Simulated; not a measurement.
# KSi2: one candidate structure, part 2 of 3

Where does KSi2 go from the start given, random cell with space group Pcc2 (No. 27)?

DFT PBE, scalar-relativistic, plane waves, PAW. Earlier steps stand in the parts before.

**3. Full relaxation**

input.yaml reads:

```yaml
crystal:
  lattice:
    - [4.3703779886, 0.0, 0.0]
    - [0.0, 5.1922366804, 0.0]
    - [0.0, 0.0, 9.2369596263]
  atoms:
    - { symbol: K, position: [0.5, 0.0, 0.25] }
    - { symbol: K, position: [0.5, 0.0, 0.75] }
    - { symbol: Si, position: [0.2504894524, 0.4413457185, 0.5] }
    - { symbol: Si, position: [0.7495105476, 0.5586542815, 0.5] }
    - { symbol: Si, position: [0.2504894524, 0.5586542815, 0.0] }
    - { symbol: Si, position: [0.7495105476, 0.4413457185, 0.0] }
basis:
  ecutwfc: 420
kpoints:
  mp_grid: { grid: [8, 8, 4] }
hamiltonian:
  xc: pbe
scf:
  occupations: { method: gaussian, width: 0.1 }
output:
  forces: true
  stress: true
  eigenvalues: true
relax:
  adjacent_minimum: "off"
  f_tol: 0.01
  max_steps: 80
  cell: { stress_tol: 0.05 }
```

Command:

```console
> dft run input.yaml --threads 1 --pin off --max-ram 2560MiB --backend cpu --events-out ev --progress --plain --runs-dir out
```

The log of the run:

```text
Warning: RAYON_NUM_THREADS=1 ignored (pool sized by the plan → 1); use --threads N
Engine: dft, aarch64-unknown-linux-gnu
Pseudopotentials: kind: paw
Pseudopotential: K, paw, valence charge 9, recommended cutoff 420 eV (normal), K.paw
Pseudopotential: Si, paw, valence charge 4, recommended cutoff 420 eV (normal), Si.paw
Functional definition: PBE
  parameter kappa = 0.804
  parameter beta = 0.06672455060314922
  exchange = pbe_x(kappa = kappa, mu = beta*pi^2/3)
  correlation = pbe_c(beta = beta)
Crystal: 6 atoms, lattice volume = 209.605 Å³
Basis set: ecut = 420 eV, 4101 PW (Γ), exchange–correlation on 60×72×128 points (8 copies of the dense FFT grid, shifted against one another)
Bands: 23, of which v1, the nominal top of the filled ones, is band 17 counted from 1 (16 counted from 0)
Symmetry: 8 space group operations
Space group: Pccm (ITA 49), of the structure as read, at distance tolerance 5.9e-5 Å
k-points: 75 of 256
Non-local potential: K, projectors of the file, l = 0: 3, l = 1: 2, l = 2: 2
Non-local potential: Si, projectors of the file, l = 0: 2, l = 1: 2, l = 2: 2
PAW form: soft (Blöchl's): semilocal exchange-correlation on the pseudo side does not see the compensation charge
PAW one-centre angular grid: K, 110 points (default); XC on 64 Gauss nodes
PAW one-centre angular grid: Si, 110 points (default); XC on 64 Gauss nodes
Initial density: superposition of atomic densities (neutral atoms: chi_scale 0, normalization atom), corrected by the library's trained network
Initial wavefunctions: pseudopotential atomic-orbital guess
Functional: x = pbe(κ = 0.804, μ = 0.2195149727645171), c = pbe(β = 0.06672455060314922)
SCF iter   1: F=—  HF=-5615.440624 eV  |F-HF|=—  |Δ(HF+E_count)|=         —  Δρ=2.96e-3  dr2=2.56e-2  ethr=1.77e-3  ⟨swp⟩=8.0  Hψ=9906  notcnv=0
preconditioner: auto → LDOS  [metal: Δε(μ)=0.021 eV  Ē_g=6.076 eV  σ=0.100 eV  W_gap=0.12  n_scr=36 (ndim 8)  ℏωp=10.9 eV  f_vac=0.017  D(μ)=5.29/eV (n_scr^D=38)  β→1.0]
SCF iter   2: F=—  HF=-5615.436864 eV  |F-HF|=—  |Δ(HF+E_count)|=   3.76e-3  Δρ=1.48e-3  dr2=5.71e-3  ethr=7.54e-5  ⟨swp⟩=2.7  Hψ=3584  notcnv=0  defer=24
SCF iter   3: F=—  HF=-5615.436727 eV  |F-HF|=—  |Δ(HF+E_count)|=   1.36e-4  Δρ=2.89e-4  dr2=3.68e-4  ethr=1.68e-5  ⟨swp⟩=2.2  Hψ=2461  notcnv=0  defer=24
SCF iter   4: F=—  HF=-5615.436828 eV  |F-HF|=—  |Δ(HF+E_count)|=   1.01e-4  Δρ=1.15e-4  dr2=5.13e-5  ethr=1.08e-6  ⟨swp⟩=2.0  Hψ=2315  notcnv=0  defer=24
SCF iter   5: F=—  HF=-5615.436903 eV  |F-HF|=—  |Δ(HF+E_count)|=   7.47e-5  Δρ=4.05e-5  dr2=8.79e-6  ethr=1.51e-7  ⟨swp⟩=2.0  Hψ=2291  notcnv=0  defer=24
SCF iter   6: F=—  HF=-5615.436904 eV  |F-HF|=—  |Δ(HF+E_count)|=   7.82e-7  Δρ=1.15e-5  dr2=3.92e-7  ethr=2.59e-8  ⟨swp⟩=2.0  Hψ=2282  notcnv=0  defer=24
SCF iter   7: F=-5615.436904 eV  HF=-5615.436904 eV  |F-HF|=3.32e-9  |Δ(HF+E_count)|=   2.41e-7  Δρ=2.01e-6  dr2=1.42e-8  ethr=2.94e-10  ⟨swp⟩=8.8  Hψ=8605  notcnv=0
SCF 1 converged in 7 iterations: F = -5615.436904 eV  dr2 = 1.42e-8
relax step   1: F+E_penalty+E_count = -5615.43690394 eV  Δ(F+E_penalty+E_count) = +0.000e0 eV  max|allowed force component| = 3.649e-1 eV/Å  Δτ_max = 0.0000 Å  P = -0.605 GPa  Ω = 209.605 Å³  (7 SCF iters, dr2 threshold 1.00e-7 eV, accepted)
Crystal: 6 atoms, lattice volume = 207.233 Å³
Basis set: ecut = 420 eV, 4073 PW (Γ), exchange–correlation on 60×72×128 points (8 copies of the dense FFT grid, shifted against one another)
Initial density: handed on by an earlier stage of this run
Initial wavefunctions: those handed on with the density
iter 1 solved again at ethr=1.38e-5 eV; its pass at ethr=3.10e-3 eV (dr2=4.70e-3 eV) is discarded
SCF iter   1: F=—  HF=-5615.655620 eV  |F-HF|=—  |Δ(HF+E_count)|=         —  Δρ=1.59e-3  dr2=5.44e-3  ethr=1.38e-5  ⟨swp⟩=2.3  Hψ=11800  notcnv=0
preconditioner: auto → Kerker (q_TF=auto, 2.019 Å⁻¹)  [metal: Δε(μ)=0.020 eV  Ē_g=6.137 eV  σ=0.100 eV  W_gap=0.11  n_scr=30 (ndim 8)  ℏωp=10.9 eV  f_vac=0.006  D(μ)=3.11/eV (n_scr^D=16)]
SCF iter   2: F=—  HF=-5615.655001 eV  |F-HF|=—  |Δ(HF+E_count)|=   6.19e-4  Δρ=9.20e-4  dr2=2.04e-3  ethr=1.38e-5  ⟨swp⟩=1.0  Hψ=1725  notcnv=0
SCF iter   3: F=—  HF=-5615.654860 eV  |F-HF|=—  |Δ(HF+E_count)|=   1.41e-4  Δρ=1.35e-4  dr2=1.22e-4  ethr=6.00e-6  ⟨swp⟩=2.0  Hψ=2354  notcnv=0
SCF iter   4: F=—  HF=-5615.654983 eV  |F-HF|=—  |Δ(HF+E_count)|=   1.23e-4  Δρ=4.96e-5  dr2=1.15e-5  ethr=3.60e-7  ⟨swp⟩=2.0  Hψ=2420  notcnv=0
SCF iter   5: F=—  HF=-5615.654986 eV  |F-HF|=—  |Δ(HF+E_count)|=   2.50e-6  Δρ=1.82e-5  dr2=1.63e-6  ethr=3.39e-8  ⟨swp⟩=2.1  Hψ=2180  notcnv=0
SCF iter   6: F=-5615.654987 eV  HF=-5615.654987 eV  |F-HF|=9.49e-8  |Δ(HF+E_count)|=   8.53e-7  Δρ=5.64e-6  dr2=1.37e-7  ethr=1.76e-9  ⟨swp⟩=6.9  Hψ=8144  notcnv=0
SCF 2 converged in 6 iterations: F = -5615.654987 eV  dr2 = 1.37e-7
relax step   2: F+E_penalty+E_count = -5615.65498663 eV  Δ(F+E_penalty+E_count) = -2.181e-1 eV  max|allowed force component| = 3.961e-1 eV/Å  Δτ_max = 0.0682 Å  P = -0.190 GPa  Ω = 207.233 Å³  energy of the carried Pulay correction = +1.275e-4 eV  (6 SCF iters, dr2 threshold 6.00e-7 eV, accepted)
Crystal: 6 atoms, lattice volume = 203.132 Å³
Basis set: ecut = 420 eV, 3993 PW (Γ), exchange–correlation on 60×72×128 points (8 copies of the dense FFT grid, shifted against one another)
iter 1 solved again at ethr=9.38e-5 eV; its pass at ethr=3.10e-3 eV (dr2=3.19e-2 eV) is discarded
SCF iter   1: F=—  HF=-5616.144094 eV  |F-HF|=—  |Δ(HF+E_count)|=         —  Δρ=4.02e-3  dr2=3.20e-2  ethr=9.38e-5  ⟨swp⟩=1.3  Hψ=11846  notcnv=0
preconditioner: auto → Kerker (q_TF=auto, 2.025 Å⁻¹)  [metal: Δε(μ)=0.022 eV  Ē_g=6.131 eV  σ=0.100 eV  W_gap=0.12  n_scr=30 (ndim 8)  ℏωp=11.1 eV  f_vac=0.000  D(μ)=2.65/eV (n_scr^D=10)]
SCF iter   2: F=—  HF=-5616.142880 eV  |F-HF|=—  |Δ(HF+E_count)|=   1.21e-3  Δρ=2.41e-3  dr2=1.35e-2  ethr=9.38e-5  ⟨swp⟩=1.0  Hψ=1725  notcnv=0
SCF iter   3: F=—  HF=-5616.142581 eV  |F-HF|=—  |Δ(HF+E_count)|=   2.99e-4  Δρ=3.66e-4  dr2=7.76e-4  ethr=3.97e-5  ⟨swp⟩=2.3  Hψ=2298  notcnv=0
SCF iter   4: F=—  HF=-5616.142708 eV  |F-HF|=—  |Δ(HF+E_count)|=   1.27e-4  Δρ=9.95e-5  dr2=5.28e-5  ethr=2.28e-6  ⟨swp⟩=2.1  Hψ=2244  notcnv=0
SCF iter   5: F=—  HF=-5616.142826 eV  |F-HF|=—  |Δ(HF+E_count)|=   1.18e-4  Δρ=3.98e-5  dr2=8.96e-6  ethr=1.55e-7  ⟨swp⟩=2.2  Hψ=2322  notcnv=0
SCF iter   6: F=-5616.142832 eV  HF=-5616.142832 eV  |F-HF|=4.47e-7  |Δ(HF+E_count)|=   6.45e-6  Δρ=1.14e-5  dr2=5.80e-7  ethr=1.76e-9  ⟨swp⟩=5.3  Hψ=8980  notcnv=0
SCF 3 converged in 6 iterations: F = -5616.142832 eV  dr2 = 5.80e-7
relax step   3: F+E_penalty+E_count = -5616.14283248 eV  Δ(F+E_penalty+E_count) = -4.878e-1 eV  max|allowed force component| = 1.172e-1 eV/Å  Δτ_max = 0.1665 Å  P = -0.700 GPa  Ω = 203.132 Å³  energy of the carried Pulay correction = +3.512e-4 eV  (6 SCF iters, dr2 threshold 6.00e-7 eV, accepted)
[... from here on, the SCF cycles and remarks between the steps are left out ...]
relax step   4: F+E_penalty+E_count = -5616.20046142 eV  Δ(F+E_penalty+E_count) = -5.763e-2 eV  max|allowed force component| = 7.099e-1 eV/Å  Δτ_max = 0.1171 Å  P = -0.590 GPa  Ω = 198.418 Å³  energy of the carried Pulay correction = +6.141e-4 eV  (6 SCF iters, dr2 threshold 6.00e-7 eV, accepted)
relax step   5: F+E_penalty+E_count = -5616.27527991 eV  Δ(F+E_penalty+E_count) = -7.482e-2 eV  max|allowed force component| = 2.379e-1 eV/Å  Δτ_max = 0.0642 Å  P = +0.792 GPa  Ω = 197.688 Å³  energy of the carried Pulay correction = +6.553e-4 eV  (6 SCF iters, dr2 threshold 6.00e-7 eV, accepted)
relax step   6: F+E_penalty+E_count = -5616.31090905 eV  Δ(F+E_penalty+E_count) = -3.563e-2 eV  max|allowed force component| = 1.165e-1 eV/Å  Δτ_max = 0.0289 Å  P = +0.242 GPa  Ω = 198.848 Å³  energy of the carried Pulay correction = +5.898e-4 eV  (5 SCF iters, dr2 threshold 6.00e-7 eV, accepted)
relax step   7: F+E_penalty+E_count = -5616.33532011 eV  Δ(F+E_penalty+E_count) = -2.441e-2 eV  max|allowed force component| = 3.154e-2 eV/Å  Δτ_max = 0.0412 Å  P = -0.287 GPa  Ω = 197.948 Å³  energy of the carried Pulay correction = +6.406e-4 eV  (6 SCF iters, dr2 threshold 6.00e-7 eV, accepted)
relax step   8: F+E_penalty+E_count = -5616.35743383 eV  Δ(F+E_penalty+E_count) = -2.211e-2 eV  max|allowed force component| = 6.064e-2 eV/Å  Δτ_max = 0.0411 Å  P = -0.453 GPa  Ω = 193.347 Å³  energy of the carried Pulay correction = +9.036e-4 eV  (5 SCF iters, dr2 threshold 5.78e-7 eV, accepted)
relax step   9: F+E_penalty+E_count = -5616.37272889 eV  Δ(F+E_penalty+E_count) = -1.530e-2 eV  max|allowed force component| = 2.526e-1 eV/Å  Δτ_max = 0.0480 Å  P = -0.148 GPa  Ω = 184.768 Å³  energy of the carried Pulay correction = +1.411e-3 eV  (6 SCF iters, dr2 threshold 6.00e-7 eV, accepted)
relax step  10: F+E_penalty+E_count = -5616.42312104 eV  Δ(F+E_penalty+E_count) = -5.039e-2 eV  max|allowed force component| = 5.164e-1 eV/Å  Δτ_max = 0.0780 Å  P = +0.387 GPa  Ω = 172.757 Å³  energy of the carried Pulay correction = +2.159e-3 eV  (6 SCF iters, dr2 threshold 6.00e-7 eV, accepted)
relax step  11: F+E_penalty+E_count = -5616.53671553 eV  Δ(F+E_penalty+E_count) = -1.136e-1 eV  max|allowed force component| = 7.819e-1 eV/Å  Δτ_max = 0.0910 Å  P = +0.733 GPa  Ω = 162.755 Å³  energy of the carried Pulay correction = +2.819e-3 eV  (6 SCF iters, dr2 threshold 6.00e-7 eV, accepted)
relax step  12: F+E_penalty+E_count = -5616.71391342 eV  Δ(F+E_penalty+E_count) = -1.772e-1 eV  max|allowed force component| = 1.014e-1 eV/Å  Δτ_max = 0.1949 Å  P = -1.676 GPa  Ω = 159.337 Å³  energy of the carried Pulay correction = +3.053e-3 eV  (6 SCF iters, dr2 threshold 6.00e-7 eV, accepted)
relax step  13: F+E_penalty+E_count = -5616.80506026 eV  Δ(F+E_penalty+E_count) = -9.115e-2 eV  max|allowed force component| = 1.133e-1 eV/Å  Δτ_max = 0.1311 Å  P = +1.511 GPa  Ω = 146.232 Å³  energy of the carried Pulay correction = +3.991e-3 eV  (6 SCF iters, dr2 threshold 6.00e-7 eV, accepted)
relax step  14: F+E_penalty+E_count = -5616.81152400 eV  Δ(F+E_penalty+E_count) = -6.464e-3 eV  max|allowed force component| = 5.211e-1 eV/Å  Δτ_max = 0.1026 Å  P = +0.185 GPa  Ω = 153.076 Å³  energy of the carried Pulay correction = +3.492e-3 eV  (6 SCF iters, dr2 threshold 6.00e-7 eV, accepted)
relax step  15: F+E_penalty+E_count = -5616.85185281 eV  Δ(F+E_penalty+E_count) = -4.033e-2 eV  max|allowed force component| = 1.533e-1 eV/Å  Δτ_max = 0.1319 Å  P = -0.253 GPa  Ω = 153.750 Å³  energy of the carried Pulay correction = +3.444e-3 eV  (6 SCF iters, dr2 threshold 6.00e-7 eV, accepted)
relax step  16: F+E_penalty+E_count = -5616.88265661 eV  Δ(F+E_penalty+E_count) = -3.080e-2 eV  max|allowed force component| = 2.374e-2 eV/Å  Δτ_max = 0.0348 Å  P = +0.047 GPa  Ω = 151.520 Å³  energy of the carried Pulay correction = +3.604e-3 eV  (6 SCF iters, dr2 threshold 6.00e-7 eV, accepted)
relax step  17: F+E_penalty+E_count = -5616.88311481 eV  Δ(F+E_penalty+E_count) = -4.582e-4 eV  max|allowed force component| = 1.801e-2 eV/Å  Δτ_max = 0.0045 Å  P = -0.016 GPa  Ω = 151.767 Å³  energy of the carried Pulay correction = +3.586e-3 eV  (5 SCF iters, dr2 threshold 9.27e-8 eV, accepted)
relax step  18: F+E_penalty+E_count = -5616.88347805 eV  Δ(F+E_penalty+E_count) = -3.632e-4 eV  max|allowed force component| = 9.500e-3 eV/Å  Δτ_max = 0.0062 Å  P = +0.002 GPa  Ω = 151.723 Å³  energy of the carried Pulay correction = +3.589e-3 eV  (5 SCF iters, dr2 threshold 2.03e-8 eV, accepted)
relax step  19: F+E_penalty+E_count = -5616.88191106 eV  Δ(F+E_penalty+E_count) = +1.567e-3 eV  max|allowed force component| = 6.439e-2 eV/Å  Δτ_max = 0.0225 Å  P = +0.061 GPa  Ω = 151.734 Å³  energy of the carried Pulay correction = +3.589e-3 eV  (6 SCF iters, dr2 threshold 1.53e-8 eV, rejected (line search))
relax step  20: F+E_penalty+E_count = -5616.88370690 eV  Δ(F+E_penalty+E_count) = -2.289e-4 eV  max|allowed force component| = 5.759e-3 eV/Å  Δτ_max = 0.0037 Å  P = -0.011 GPa  Ω = 151.778 Å³  energy of the carried Pulay correction = +3.585e-3 eV  (8 SCF iters, accepted)
relax step  21: F+E_penalty+E_count = -5616.88380176 eV  Δ(F+E_penalty+E_count) = -9.486e-5 eV  max|allowed force component| = 5.154e-3 eV/Å  Δτ_max = 0.0048 Å  P = -0.002 GPa  Ω = 151.784 Å³  energy of the carried Pulay correction = +3.585e-3 eV  (5 SCF iters, dr2 threshold 1.42e-8 eV, accepted)
relax step  22: F+E_penalty+E_count = -5616.91920412 eV  Δ(F+E_penalty+E_count) = -3.540e-2 eV  max|allowed force component| = 5.905e-3 eV/Å  Δτ_max = 0.0000 Å  P = +0.216 GPa  Ω = 151.784 Å³  stress off target by 6.55e-1 GPa  SCF on the basis re-selected at this cell (its energy is not comparable with the rows above)  (7 SCF iters)
relax step  23: F+E_penalty+E_count = -5616.91921667 eV  Δ(F+E_penalty+E_count) = -1.255e-5 eV  max|allowed force component| = 5.440e-3 eV/Å  Δτ_max = 0.0001 Å  P = +0.212 GPa  Ω = 151.798 Å³  energy of the carried Pulay correction = -9.367e-7 eV  (2 SCF iters, dr2 threshold 6.00e-7 eV, accepted)
relax step  24: F+E_penalty+E_count = -5616.92152678 eV  Δ(F+E_penalty+E_count) = -2.310e-3 eV  max|allowed force component| = 1.785e-2 eV/Å  Δτ_max = 0.0044 Å  P = +0.091 GPa  Ω = 152.585 Å³  energy of the carried Pulay correction = -6.357e-5 eV  (5 SCF iters, dr2 threshold 6.00e-7 eV, accepted)
relax step  25: F+E_penalty+E_count = -5616.92189162 eV  Δ(F+E_penalty+E_count) = -3.648e-4 eV  max|allowed force component| = 1.078e-2 eV/Å  Δτ_max = 0.0057 Å  P = -0.046 GPa  Ω = 153.246 Å³  energy of the carried Pulay correction = -1.127e-4 eV  (5 SCF iters, dr2 threshold 1.18e-7 eV, accepted)
relax step  26: F+E_penalty+E_count = -5616.92196883 eV  Δ(F+E_penalty+E_count) = -7.721e-5 eV  max|allowed force component| = 2.589e-3 eV/Å  Δτ_max = 0.0020 Å  P = +0.010 GPa  Ω = 153.103 Å³  energy of the carried Pulay correction = -1.043e-4 eV  (5 SCF iters, dr2 threshold 2.45e-8 eV, accepted)
iter 1 solved again at ethr=8.80e-8 eV; its pass at ethr=3.10e-3 eV (dr2=2.99e-5 eV) is discarded
SCF iter   1: F=—  HF=-5616.922151 eV  |F-HF|=—  |Δ(HF+E_count)|=         —  Δρ=7.15e-6  dr2=1.62e-8  ethr=8.80e-8  ⟨swp⟩=3.1  Hψ=14605  notcnv=0
preconditioner: auto → Kerker (q_TF=auto, 2.123 Å⁻¹)  [metal: Δε(μ)=0.036 eV  Ē_g=10.728 eV  σ=0.100 eV  W_gap=0.19  n_scr=28 (ndim 8)  ℏωp=16.4 eV  f_vac=0.000  D(μ)=3.41/eV (n_scr^D=18)]
SCF iter   2: F=—  HF=-5616.922086 eV  |F-HF|=—  |Δ(HF+E_count)|=   6.48e-5  Δρ=3.89e-6  dr2=1.21e-8  ethr=4.77e-11  ⟨swp⟩=3.2  Hψ=3623  notcnv=0
SCF iter   3: F=—  HF=-5616.922086 eV  |F-HF|=—  |Δ(HF+E_count)|=   1.11e-7  Δρ=2.39e-6  dr2=8.25e-9  ethr=3.55e-11  ⟨swp⟩=1.2  Hψ=1755  notcnv=0
SCF iter   4: F=—  HF=-5616.922086 eV  |F-HF|=—  |Δ(HF+E_count)|=   5.57e-8  Δρ=5.24e-7  dr2=2.28e-9  ethr=2.43e-11  ⟨swp⟩=2.7  Hψ=2824  notcnv=0
SCF iter   5: F=—  HF=-5616.922086 eV  |F-HF|=—  |Δ(HF+E_count)|=  1.01e-10  Δρ=2.37e-7  dr2=2.66e-10  ethr=6.72e-12  ⟨swp⟩=2.0  Hψ=1962  notcnv=0
SCF iter   6: F=-5616.922086 eV  HF=-5616.922086 eV  |F-HF|=1.18e-11  |Δ(HF+E_count)|=  1.44e-10  Δρ=1.01e-7  dr2=4.28e-11  ethr=1.00e-12  ⟨swp⟩=3.9  Hψ=7261  notcnv=0
SCF 27 converged in 6 iterations: F = -5616.922086 eV  dr2 = 4.28e-11
relax step  27: F+E_penalty+E_count = -5616.92208609 eV  Δ(F+E_penalty+E_count) = -1.173e-4 eV  max|allowed force component| = 2.589e-3 eV/Å  Δτ_max = 0.0000 Å  P = +0.011 GPa  Ω = 153.103 Å³  stress off target by 2.49e-2 GPa  SCF on the basis re-selected at this cell (its energy is not comparable with the rows above)  (6 SCF iters)
basis re-selected at this cell: Δ(F+E_penalty+E_count) = -1.173e-4 eV, ΔP = +0.001 GPa vs the last step (what re-selecting the basis moved, of the pressure what is left beyond the Pulay correction that the steps carried, after the strain that the cell walked since its last selection, with what the two solves' SCF thresholds leave and, on support functions, any second-order correction that the steps lacked; it is no measure of the basis error at this ecutwfc). This SCF's stress stands 2.49e-2 GPa from its target on what of the cell is left free (relax.cell.stress_tol is 5.00e-2 GPa) and its largest allowed force component is 2.59e-3 eV/Å (relax.f_tol is 1.00e-2 eV/Å): within both
SCF converged after 6 iterations
Free energy (F): -5616.922086 eV
Harris-Foulkes:  -5616.922086 eV  (|F-HF|=1.18e-11)
Internal energy: -5616.905025 eV  (E = F + TS)
E sigma→0 (E₀):  -5616.913555 eV
Entropy (-TS):   -0.017061 eV (-2.844 meV/atom)
Fermi energy:    6.027275 eV
--- Per-component energies (eV) ---
  E_band       = -186.568176
  E_kinetic    = 665.472580
  E_local      = -1280.766262  (includes V_loc(G=0)·N_el)
  E_nonlocal   = 128.517262
  E_hartree    = 440.686961
  E_xc         = -489.807695
  E_vxc        = -515.003100  (∫ρ·V_xc dr)
  E_paw        = -3613.136379  (= ΣΔE_a)
  E_vpaw       = -66.162556  (= ΣTr[D̂ρ^β])
  E_aug_tail   = 0.000021  (compensation charges beyond the density's cutoff)
  E_ewald      = -1467.871512
  E_smearing   = -0.017061  (= −TS)
  E_closure    = 0.000000  (closes the sum)
  Σ components = -5616.922086   (vs F -5616.922086, Δ=0.00e0)
--- Forces (eV/Å), atoms counted from 1 ---
  atom   1  K      0.00000000     0.00000000     0.00000000
  atom   2  K      0.00000000     0.00000000     0.00000000
  atom   3  Si     0.00026919    -0.00258925     0.00000000
  atom   4  Si    -0.00026919     0.00258925     0.00000000
  atom   5  Si     0.00026919     0.00258925     0.00000000
  atom   6  Si    -0.00026919    -0.00258925     0.00000000
  max |Σ_I F_I| component: 0.00e0 eV/Å
--- Stress (GPa, compression-positive) ---
        0.024922       0.000000       0.000000
        0.000000       0.015642       0.000000
        0.000000       0.000000      -0.006527
  P = ⅓ Tr σ = 0.0113 GPa (0.113 kbar)
--- Band table (eV; the first three rows and the last of 75) ---
  k-point 0: bands = ["-25.7867", "-25.7865", "-9.2703", "-9.2278", "-9.1399", "-9.1395", "-9.1293", "-9.1290", "-5.1772", "-5.0083", "1.7601", "2.6182", "4.6500", "4.7440", "4.8153", "4.8894", "5.6025", "5.7647", "5.7742", "7.3754", "8.8927", "8.9055", "9.3736"]
  k-point 1: bands = ["-25.7866", "-25.7866", "-9.2642", "-9.2341", "-9.1398", "-9.1396", "-9.1293", "-9.1291", "-5.1530", "-5.0336", "1.8624", "2.4583", "4.6644", "4.7309", "4.8255", "4.8773", "5.7663", "5.7730", "5.8570", "7.0778", "8.8855", "8.8946", "9.4299"]
  k-point 2: bands = ["-25.7866", "-25.7866", "-9.2493", "-9.2493", "-9.1397", "-9.1397", "-9.1292", "-9.1292", "-5.0938", "-5.0938", "2.1339", "2.1339", "4.6982", "4.6982", "4.8503", "4.8503", "5.7698", "5.7698", "6.4500", "6.4500", "8.8813", "8.8813", "9.5754"]
  k-point 74: bands = ["-25.7011", "-25.7011", "-9.5360", "-9.5360", "-9.5105", "-9.5105", "-9.0981", "-9.0981", "-0.2384", "-0.2384", "-0.1699", "-0.1699", "1.0895", "1.0895", "1.1720", "1.1720", "6.1205", "6.1205", "6.1783", "6.1783", "8.1182", "8.1182", "8.5042"]
--- Relaxed structure (25 steps of the walk, 24 accepted, 2 SCFs on fresh bases) ---
  F+E_penalty+E_count = -5616.92208609 eV   max|allowed force component| = 2.589e-3 eV/Å   (the final SCF, on the basis selected at the relaxed cell)
  cell:  # Å, volume = 153.1033 Å³
    - [3.5384741501707473, 0.0, 0.0]
    - [0.0, 3.5705921127768674, 0.0]
    - [0.0, 0.0, 12.117924910548586]
  atoms:
    - { symbol: K, position: [0.5, -9.048527067032531e-19, 0.24999999999999997] }
    - { symbol: K, position: [0.5, -9.048527067032531e-19, 0.7499999999999999] }
    - { symbol: Si, position: [0.24288299970525742, 0.2624388035854782, 0.49999999999999994] }
    - { symbol: Si, position: [0.7571170002947425, 0.7375611964145217, 0.49999999999999994] }
    - { symbol: Si, position: [0.24288299970525742, 0.7375611964145217, -5.48405232249847e-36] }
    - { symbol: Si, position: [0.7571170002947425, 0.2624388035854782, -5.48405232249847e-36] }
```

Run time: 8 min. Hardware: 1 thread of Arm Neoverse V2, shared host; peak memory 0.58 GiB.

Relaxation path:

| step | E - E(step 1) (eV/cell) | largest force component (eV/Å) | pressure (GPa) | volume (Å³) |
| --- | --- | --- | --- | --- |
| 1 | 0.0000 | 0.3649 | -0.60 | 209.61 |
| 2 | -0.2181 | 0.3962 | -0.19 | 207.23 |
| 3 | -0.7059 | 0.1172 | -0.70 | 203.13 |
| 4 | -0.7636 | 0.7099 | -0.59 | 198.42 |
| 5 | -0.8384 | 0.2379 | 0.79 | 197.69 |
| 6 | -0.8740 | 0.1165 | 0.24 | 198.85 |
| 7 | -0.8984 | 0.0315 | -0.29 | 197.95 |
| 8 | -0.9205 | 0.0606 | -0.45 | 193.35 |
| 9 | -0.9358 | 0.2526 | -0.15 | 184.77 |
| 10 | -0.9862 | 0.5164 | 0.39 | 172.76 |
| 11 | -1.0998 | 0.7819 | 0.73 | 162.76 |
| 12 | -1.2770 | 0.1014 | -1.68 | 159.34 |
| 13 | -1.3682 | 0.1133 | 1.51 | 146.23 |
| 14 | -1.3746 | 0.5211 | 0.19 | 153.08 |
| 15 | -1.4149 | 0.1533 | -0.25 | 153.75 |
| 16 | -1.4458 | 0.0237 | 0.05 | 151.52 |
| 17 | -1.4462 | 0.0180 | -0.02 | 151.77 |
| 18 | -1.4466 | 0.0095 | 0.00 | 151.72 |
| 19 | -1.4450 | 0.0644 | 0.06 | 151.73 |
| 20 | -1.4468 | 0.0058 | -0.01 | 151.78 |
| 21 | -1.4469 | 0.0052 | 0.00 | 151.78 |
| 22 | -1.4823 | 0.0059 | 0.22 | 151.78 |
| 23 | -1.4823 | 0.0054 | 0.21 | 151.80 |
| 24 | -1.4846 | 0.0178 | 0.09 | 152.58 |
| 25 | -1.4850 | 0.0108 | -0.05 | 153.25 |
| 26 | -1.4851 | 0.0026 | 0.01 | 153.10 |
| 27 | -1.4852 | 0.0026 | 0.01 | 153.10 |

Step 1 is the start. Steps 22, 27 each repeat the geometry before them on a plane-wave basis chosen anew, so the energy can jump there without any move. Step 19 was tried and not accepted.

|  | before | after | change |
| --- | --- | --- | --- |
| a (Å) | 4.370 | 3.538 | -19.0 % |
| b (Å) | 5.192 | 3.571 | -31.2 % |
| c (Å) | 9.237 | 12.118 | +31.2 % |
| volume (Å³/atom) | 34.93 | 25.52 | -27.0 % |
| shortest distance (Å) | 2.264 | 2.415 | +6.7 % |
| space group (0.01 Å) | Pccm | Pccm | same |

Forces and stress were held to the start's 8 operations: a distortion of lower symmetry was not tested.

(Continued in part 3 of 3.)
